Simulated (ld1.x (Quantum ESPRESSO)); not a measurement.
# Pseudopotential generation for fluorine: TM, LDA (PW92), part 2 of 2

Aim: build the potential from the settings below, then test how well it stands in for the atom: other configurations, scattering, ghost states and the plane-wave cutoff that it needs.

ld1.x (Quantum ESPRESSO) 7.5; LDA (PW92), scalar-relativistic. Step numbers count through all parts.

## Step 3: Transferability test

The input, F.test.in:

```
 &input
   title='F', zed=9., rel=1, dft='PW', iswitch=2,
   config='[He] 2s2 2p5 3d-2'
 /
 &test
   file_pseudo='F.UPF', nconf=10,
   configts(1)='2s2 2p5',
   configts(2)='2s2 2p4',
   configts(3)='2s2 2p3',
   configts(4)='2s2 2p2',
   configts(5)='2s1 2p5',
   configts(6)='2s2 2p5.3',
   configts(7)='2s1 2p6',
   configts(8)='2s2 2p4.5',
   configts(9)='2s2 2p5', lsdts(9)=1,
   configts(10)='2s2 2p4', lsdts(10)=1
 /
```

Launch:

```
$ ld1.x < F.test.in > F.test.out
```

F.test.out, the pseudopotential blocks:

```text
     ---------------------- Testing the pseudopotential ----------------------

     F
     scalar relativistic calculation

     atomic number is  9.00   valence charge is  7.00
     dft =PW   lsd =0 sic =0 latt =0  beta=0.20 tr2=1.0E-14
     mesh =1105 r(mesh) =  99.76081 xmin = -7.00 dx = 0.01250

     n l     nl             e AE (Ry)        e PS (Ry)    De AE-PS (Ry)
     1 0     2S   1( 2.00)       -2.17916       -2.17923        0.00006
     2 1     2P   1( 5.00)       -0.83019       -0.83019        0.00000

     eps = 4.0E-15  iter = 20

     Etot =    -198.377594 Ry,     -99.188797 Ha,   -2699.064669 eV
     Etotps =   -47.965832 Ry,     -23.982916 Ha,    -652.608392 eV

     Ekin =      30.612854 Ry,      15.306427 Ha,     416.509097 eV
     Encl =     -99.553865 Ry,     -49.776932 Ha,   -1354.499330 eV
     Ehrt =      41.173977 Ry,      20.586989 Ha,     560.200501 eV
     Ecxc =      -9.714132 Ry,      -4.857066 Ha,    -132.167494 eV
     (Ecc =      -0.836735 Ry,      -0.418368 Ha,     -11.384360 eV)
     Epseu=     -10.484667 Ry,      -5.242334 Ha,    -142.651165 eV

     ---------------------- End of pseudopotential test ----------------------

     ---------------------- Testing the pseudopotential ----------------------

     F
     scalar relativistic calculation

     atomic number is  9.00   valence charge is  7.00
     dft =PW   lsd =0 sic =0 latt =0  beta=0.20 tr2=1.0E-14
     mesh =1105 r(mesh) =  99.76081 xmin = -7.00 dx = 0.01250

     n l     nl             e AE (Ry)        e PS (Ry)    De AE-PS (Ry)
     1 0     2S   1( 2.00)       -3.46006       -3.46416        0.00409
     2 1     2P   1( 4.00)       -2.09172       -2.08248       -0.00924  !

     eps = 4.0E-17  iter =  9

     Etot =    -196.940115 Ry,     -98.470057 Ha,   -2679.506764 eV
     Etotps =   -46.531360 Ry,     -23.265680 Ha,    -633.091402 eV
     dEtot_ae =       1.437480 Ry
     dEtot_ps =       1.434472 Ry,   Delta E=       0.003007 Ry

     Ekin =      28.469621 Ry,      14.234811 Ha,     387.348929 eV
     Encl =     -89.361279 Ry,     -44.680640 Ha,   -1215.822141 eV
     Ehrt =      32.669270 Ry,      16.334635 Ha,     444.488063 eV
     Ecxc =      -8.670681 Ry,      -4.335340 Ha,    -117.970624 eV
     (Ecc =      -0.836735 Ry,      -0.418368 Ha,     -11.384360 eV)
     Epseu=      -9.638291 Ry,      -4.819145 Ha,    -131.135629 eV

     ---------------------- End of pseudopotential test ----------------------

     ---------------------- Testing the pseudopotential ----------------------

     F
     scalar relativistic calculation

     atomic number is  9.00   valence charge is  7.00
     dft =PW   lsd =0 sic =0 latt =0  beta=0.20 tr2=1.0E-14
     mesh =1105 r(mesh) =  99.76081 xmin = -7.00 dx = 0.01250

     n l     nl             e AE (Ry)        e PS (Ry)    De AE-PS (Ry)
     1 0     2S   1( 2.00)       -4.96952       -4.96577       -0.00376
     2 1     2P   1( 3.00)       -3.61028       -3.56361       -0.04667  !

     eps = 7.0E-15  iter = 11

     Etot =    -194.109079 Ry,     -97.054540 Ha,   -2640.988564 eV
     Etotps =   -43.724953 Ry,     -21.862476 Ha,    -594.908291 eV
     dEtot_ae =       4.268515 Ry
     dEtot_ps =       4.240879 Ry,   Delta E=       0.027636 Ry

     Ekin =      24.915302 Ry,      12.457651 Ha,     338.989954 eV
     Encl =     -77.170530 Ry,     -38.585265 Ha,   -1049.958543 eV
     Ehrt =      24.115395 Ry,      12.057697 Ha,     328.106663 eV
     Ecxc =      -7.418660 Ry,      -3.709330 Ha,    -100.936016 eV
     (Ecc =      -0.836735 Ry,      -0.418368 Ha,     -11.384360 eV)
     Epseu=      -8.166460 Ry,      -4.083230 Ha,    -111.110349 eV

     ---------------------- End of pseudopotential test ----------------------

     ---------------------- Testing the pseudopotential ----------------------

     F
     scalar relativistic calculation

     atomic number is  9.00   valence charge is  7.00
     dft =PW   lsd =0 sic =0 latt =0  beta=0.20 tr2=1.0E-14
     mesh =1105 r(mesh) =  99.76081 xmin = -7.00 dx = 0.01250

     n l     nl             e AE (Ry)        e PS (Ry)    De AE-PS (Ry)
     1 0     2S   1( 2.00)       -6.67111       -6.63426       -0.03686  !
     2 1     2P   1( 2.00)       -5.35437       -5.22180       -0.13257  !

     eps = 2.1E-17  iter =  7

     Etot =    -189.644761 Ry,     -94.822381 Ha,   -2580.248426 eV
     Etotps =   -39.345220 Ry,     -19.672610 Ha,    -535.318992 eV
     dEtot_ae =       8.732833 Ry
     dEtot_ps =       8.620612 Ry,   Delta E=       0.112221 Ry

     Ekin =      19.990455 Ry,       9.995228 Ha,     271.984001 eV
     Encl =     -63.467558 Ry,     -31.733779 Ha,    -863.520112 eV
     Ehrt =      16.227849 Ry,       8.113924 Ha,     220.791129 eV
     Ecxc =      -6.039977 Ry,      -3.019988 Ha,     -82.178071 eV
     (Ecc =      -0.836735 Ry,      -0.418368 Ha,     -11.384360 eV)
     Epseu=      -6.055990 Ry,      -3.027995 Ha,     -82.395939 eV

     ---------------------- End of pseudopotential test ----------------------

     ---------------------- Testing the pseudopotential ----------------------

     F
     scalar relativistic calculation

     atomic number is  9.00   valence charge is  7.00
     dft =PW   lsd =0 sic =0 latt =0  beta=0.20 tr2=1.0E-14
     mesh =1105 r(mesh) =  99.76081 xmin = -7.00 dx = 0.01250

     n l     nl             e AE (Ry)        e PS (Ry)    De AE-PS (Ry)
     1 0     2S   1( 1.00)       -3.47299       -3.49106        0.01807  !
     2 1     2P   1( 5.00)       -2.09887       -2.10845        0.00957  !

     eps = 4.6E-17  iter =  9

     Etot =    -195.568878 Ry,     -97.784439 Ha,   -2660.850136 eV
     Etotps =   -45.149215 Ry,     -22.574608 Ha,    -614.286365 eV
     dEtot_ae =       2.808716 Ry
     dEtot_ps =       2.816617 Ry,   Delta E=      -0.007901 Ry

     Ekin =      32.338203 Ry,      16.169102 Ha,     439.983670 eV
     Encl =     -89.241349 Ry,     -44.620675 Ha,   -1214.190409 eV
     Ehrt =      32.505239 Ry,      16.252620 Ha,     442.256312 eV
     Ecxc =      -8.631372 Ry,      -4.315686 Ha,    -117.435793 eV
     (Ecc =      -0.836735 Ry,      -0.418368 Ha,     -11.384360 eV)
     Epseu=     -12.119937 Ry,      -6.059969 Ha,    -164.900145 eV

     ---------------------- End of pseudopotential test ----------------------

     ---------------------- Testing the pseudopotential ----------------------

     F
     scalar relativistic calculation

     atomic number is  9.00   valence charge is  7.00
     dft =PW   lsd =0 sic =0 latt =0  beta=0.20 tr2=1.0E-14
     mesh =1105 r(mesh) =  99.76081 xmin = -7.00 dx = 0.01250

     n l     nl             e AE (Ry)        e PS (Ry)    De AE-PS (Ry)
     1 0     2S   1( 2.00)       -1.84976       -1.84817       -0.00159
     2 1     2P   1( 5.30)       -0.51071       -0.51086        0.00015

     eps = 7.9E-15  iter = 15

     Etot =    -198.577940 Ry,     -99.288970 Ha,   -2701.790515 eV
     Etotps =   -48.166234 Ry,     -24.083117 Ha,    -655.335000 eV
     dEtot_ae =      -0.200346 Ry
     dEtot_ps =      -0.200402 Ry,   Delta E=       0.000056 Ry

     Ekin =      30.981109 Ry,      15.490554 Ha,     421.519459 eV
     Encl =    -102.112748 Ry,     -51.056374 Ha,   -1389.314715 eV
     Ehrt =      43.558929 Ry,      21.779464 Ha,     592.649419 eV
     Ecxc =      -9.970338 Ry,      -4.985169 Ha,    -135.653359 eV
     (Ecc =      -0.836735 Ry,      -0.418368 Ha,     -11.384360 eV)
     Epseu=     -10.623186 Ry,      -5.311593 Ha,    -144.535803 eV

     ---------------------- End of pseudopotential test ----------------------

     ---------------------- Testing the pseudopotential ----------------------

     F
     scalar relativistic calculation

     atomic number is  9.00   valence charge is  7.00
     dft =PW   lsd =0 sic =0 latt =0  beta=0.20 tr2=1.0E-14
     mesh =1105 r(mesh) =  99.76081 xmin = -7.00 dx = 0.01250

     n l     nl             e AE (Ry)        e PS (Ry)    De AE-PS (Ry)
     1 0     2S   1( 1.00)       -2.21471       -2.21871        0.00400
     2 1     2P   1( 6.00)       -0.86015       -0.86686        0.00671  !

     eps = 2.7E-16  iter =  9

     Etot =    -197.025824 Ry,     -98.512912 Ha,   -2680.672904 eV
     Etotps =   -46.615365 Ry,     -23.307682 Ha,    -634.234349 eV
     dEtot_ae =       1.351770 Ry
     dEtot_ps =       1.350467 Ry,   Delta E=       0.001303 Ry

     Ekin =      34.178275 Ry,      17.089137 Ha,     465.019121 eV
     Encl =     -99.287828 Ry,     -49.643914 Ha,   -1350.879725 eV
     Ehrt =      40.900458 Ry,      20.450229 Ha,     556.479085 eV
     Ecxc =      -9.657731 Ry,      -4.828866 Ha,    -131.400125 eV
     (Ecc =      -0.836735 Ry,      -0.418368 Ha,     -11.384360 eV)
     Epseu=     -12.748539 Ry,      -6.374269 Ha,    -173.452705 eV

     ---------------------- End of pseudopotential test ----------------------

     ---------------------- Testing the pseudopotential ----------------------

     F
     scalar relativistic calculation

     atomic number is  9.00   valence charge is  7.00
     dft =PW   lsd =0 sic =0 latt =0  beta=0.20 tr2=1.0E-14
     mesh =1105 r(mesh) =  99.76081 xmin = -7.00 dx = 0.01250

     n l     nl             e AE (Ry)        e PS (Ry)    De AE-PS (Ry)
     1 0     2S   1( 2.00)       -2.78764       -2.79040        0.00276
     2 1     2P   1( 4.50)       -1.42591       -1.42358       -0.00234

     eps = 9.2E-15  iter = 10

     Etot =    -197.816709 Ry,     -98.908354 Ha,   -2691.433431 eV
     Etotps =   -47.405348 Ry,     -23.702674 Ha,    -644.982616 eV
     dEtot_ae =       0.560886 Ry
     dEtot_ps =       0.560484 Ry,   Delta E=       0.000401 Ry

     Ekin =      29.718202 Ry,      14.859101 Ha,     404.336733 eV
     Encl =     -94.746646 Ry,     -47.373323 Ha,   -1289.093787 eV
     Ehrt =      36.985030 Ry,      18.492515 Ha,     503.206969 eV
     Ecxc =      -9.224500 Ry,      -4.612250 Ha,    -125.505711 eV
     (Ecc =      -0.836735 Ry,      -0.418368 Ha,     -11.384360 eV)
     Epseu=     -10.137434 Ry,      -5.068717 Ha,    -137.926820 eV

     ---------------------- End of pseudopotential test ----------------------

     ---------------------- Testing the pseudopotential ----------------------

     F
     scalar relativistic calculation

     atomic number is  9.00   valence charge is  7.00
     dft =PW   lsd =1 sic =0 latt =0  beta=0.20 tr2=1.0E-14
     mesh =1105 r(mesh) =  99.76081 xmin = -7.00 dx = 0.01250

     n l     nl             e AE (Ry)        e PS (Ry)    De AE-PS (Ry)
     1 0     2S   1( 1.00)       -2.23352       -2.23585        0.00234
     2 1     2P   1( 3.00)       -0.88314       -0.88304       -0.00011
     1 0     2S   2( 1.00)       -2.11374       -2.11150       -0.00225
     2 1     2P   2( 2.00)       -0.76702       -0.76752        0.00049

     eps = 4.3E-15  iter = 20

     Etot =    -198.406610 Ry,     -99.203305 Ha,   -2699.459451 eV
     Etotps =   -47.994690 Ry,     -23.997345 Ha,    -653.001027 eV
     dEtot_ae =      -0.029016 Ry
     dEtot_ps =      -0.028858 Ry,   Delta E=      -0.000158 Ry

     Ekin =      30.648387 Ry,      15.324193 Ha,     416.992547 eV
     Encl =     -99.585283 Ry,     -49.792642 Ha,   -1354.926801 eV
     Ehrt =      41.194177 Ry,      20.597088 Ha,     560.475329 eV
     Ecxc =      -9.749158 Ry,      -4.874579 Ha,    -132.644058 eV
     (Ecc =      -0.836735 Ry,      -0.418368 Ha,     -11.384360 eV)
     Epseu=     -10.502813 Ry,      -5.251406 Ha,    -142.898044 eV

     ---------------------- End of pseudopotential test ----------------------

     ---------------------- Testing the pseudopotential ----------------------

     F
     scalar relativistic calculation

     atomic number is  9.00   valence charge is  7.00
     dft =PW   lsd =1 sic =0 latt =0  beta=0.20 tr2=1.0E-14
     mesh =1105 r(mesh) =  99.76081 xmin = -7.00 dx = 0.01250

     n l     nl             e AE (Ry)        e PS (Ry)    De AE-PS (Ry)
     1 0     2S   1( 1.00)       -3.57113       -3.58124        0.01011  !
     2 1     2P   1( 3.00)       -2.20563       -2.19654       -0.00909  !
     1 0     2S   2( 1.00)       -3.29539       -3.29421       -0.00118
     2 1     2P   2( 1.00)       -1.92429       -1.91831       -0.00598  !

     eps = 1.8E-15  iter = 12

     Etot =    -197.080076 Ry,     -98.540038 Ha,   -2681.411028 eV
     Etotps =   -46.669589 Ry,     -23.334794 Ha,    -634.972102 eV
     dEtot_ae =       1.297519 Ry
     dEtot_ps =       1.296243 Ry,   Delta E=       0.001275 Ry

     Ekin =      28.625336 Ry,      14.312668 Ha,     389.467536 eV
     Encl =     -89.489441 Ry,     -44.744720 Ha,   -1217.565866 eV
     Ehrt =      32.744295 Ry,      16.372147 Ha,     445.508827 eV
     Ecxc =      -8.831320 Ry,      -4.415660 Ha,    -120.156230 eV
     (Ecc =      -0.836735 Ry,      -0.418368 Ha,     -11.384360 eV)
     Epseu=      -9.718459 Ry,      -4.859229 Ha,    -132.226370 eV

     ---------------------- End of pseudopotential test ----------------------
```

The tests as a table, with energies relative to 2s2 2p5. Spin-polarised rows fill open shells by Hund's rule and count from the unpolarised reference.

```csv
valence configuration,charge,ΔE all-electron (eV),error AE − PS (meV)
2s2 2p4,+1,19.558,+41
2s2 2p3,+2,58.076,+376
2s2 2p2,+3,118.816,+1527
2s1 2p5,+1,38.215,-107
2s2 2p5.3,-0.3,-2.726,+0.8
2s1 2p6,0,18.392,+18
2s2 2p4.5,+0.5,7.631,+5.5
2s2 2p5 (spin-polarised),0,-0.395,-2.1
2s2 2p4 (spin-polarised),+1,17.654,+17
```

## Step 4: Logarithmic derivatives

Taken from the files of the generation run. The phase is arctan(r·u′/u) with u = r·R, unwrapped, with energies in Ry. A pole is an energy at which the radial function vanishes at the test radius. The pseudo phase is shifted by a multiple of π to meet the all-electron one at the reference energy. Levels narrower than the energy grid can be missing from the poles. The last column is the largest difference on the grid between −1 and +1 Ry.

```tsv
channel	radius (bohr)	reference (Ry)	poles AE	poles PS	window around the reference with phases within 0.05 rad (Ry)	largest difference near zero (rad)
s	1.79	-2.18	-1.60	-1.60	the whole range	0.001
p	1.79	-0.83	-0.18	-0.18	below 2.4	0.009
d	1.79	0.35	none	none	the whole range	0.000
```

Phases (rad) along the scan:

```
E (Ry)    p AE    p PS    d AE    d PS
 -4.00   1.273   1.274   1.332   1.332
 -3.52   1.247   1.248   1.321   1.321
 -3.04   1.211   1.212   1.309   1.309
 -2.56   1.157   1.159   1.294   1.294
 -2.08   1.063   1.066   1.278   1.278
 -1.60   0.841   0.845   1.258   1.258
 -1.12  -0.055  -0.052   1.234   1.234
 -0.64  -1.272  -1.271   1.205   1.205
 -0.16  -1.580  -1.577   1.167   1.167
  0.32  -1.708  -1.702   1.117   1.117
  0.80  -1.793  -1.784   1.048   1.048
  1.28  -1.869  -1.855   0.948   0.948
  1.76  -1.953  -1.929   0.789   0.789
  2.24  -2.061  -2.018   0.520   0.520
  2.72  -2.219  -2.141   0.072   0.073
  3.20  -2.480  -2.326  -0.478  -0.477
  3.68  -2.923  -2.628  -0.891  -0.890
  4.16  -3.499  -3.092  -1.135  -1.135
  4.64  -3.943  -3.604  -1.283  -1.282
```

## Step 5: Cutoff and ghost test in a Bessel basis

This step uses the generator's waves and projectors in a separate script. Basis: spherical Bessel functions vanishing at 20 bohr, q² up to the cutoff; potential fixed at the reference.

All-electron valence levels (Ry): 2p -0.8302, 2s -2.1792. The lowest levels of each channel (Ry) by cutoff; the last column sums, over occupied levels, occupation times the distance from the level at 400 Ry. A positive value at high cutoff is not a bound level.

```
cutoff (Ry)     p #1    d #1     s #1    f #1  Σ f·Δε (mRy)
          8  -0.0220  0.0809  -1.8821  0.1213        4635.1
         15  -0.2168  0.0809  -1.9476  0.1213        3529.8
         25  -0.5503  0.0809  -1.9650  0.1213        1827.7
         40  -0.7902  0.0809  -2.0578  0.1213         442.6
         55  -0.8283  0.0809  -2.1254  0.1213         117.2
         70  -0.8298  0.0809  -2.1582  0.1213          44.0
        100  -0.8301  0.0809  -2.1738  0.1213          11.3
        120  -0.8301  0.0809  -2.1744  0.1213           9.8
        140  -0.8302  0.0809  -2.1747  0.1213           9.1
        200  -0.8302  0.0809  -2.1779  0.1213           2.6
        230  -0.8302  0.0809  -2.1787  0.1213           0.9
        300  -0.8302  0.0809  -2.1791  0.1213           0.2
        400  -0.8302  0.0809  -2.1792  0.1213           0.0
```

The sum stays within 10 mRy from 120 Ry and within 1 mRy from 230 Ry. The sum leaves out empty levels, which can need more. Ghost test: no level below the all-electron spectrum of its channel (p, d, s, f tested).

## Step 6: What came out

What follows sums up all 2 parts.

| quantity | value |
| --- | --- |
| cutoffs for 10 and 1 mRy, occupied levels | 120 Ry and 230 Ry |
| bound ghosts | none found |
| largest test error (AE − PS), unpolarised tests | +1527 meV, for 2s2 2p2 |
| largest phase difference near zero energy, channels read | 0.009 rad |

**Reading.** By total energies transferability is poor: the largest error is 1527 meV on 118.8 eV, for 2s2 2p2. That test lies far up in energy; among those under 40 eV, nearer to bonding, the largest error is 107 meV. By its cutoff, 120 Ry for the looser tolerance, it is hard. The slowest occupied level is 2s: taken alone it needs 230 Ry to come within 1 mRy, against 60 Ry for 2p. No bound ghost shows below the valence levels. Near zero energy the phases of the channels with partial waves agree within 0.009 rad.

The calculation behind this took 1.4 s of wall time on one thread of Arm Neoverse N1. The machine was shared with other jobs, which can slow a run.
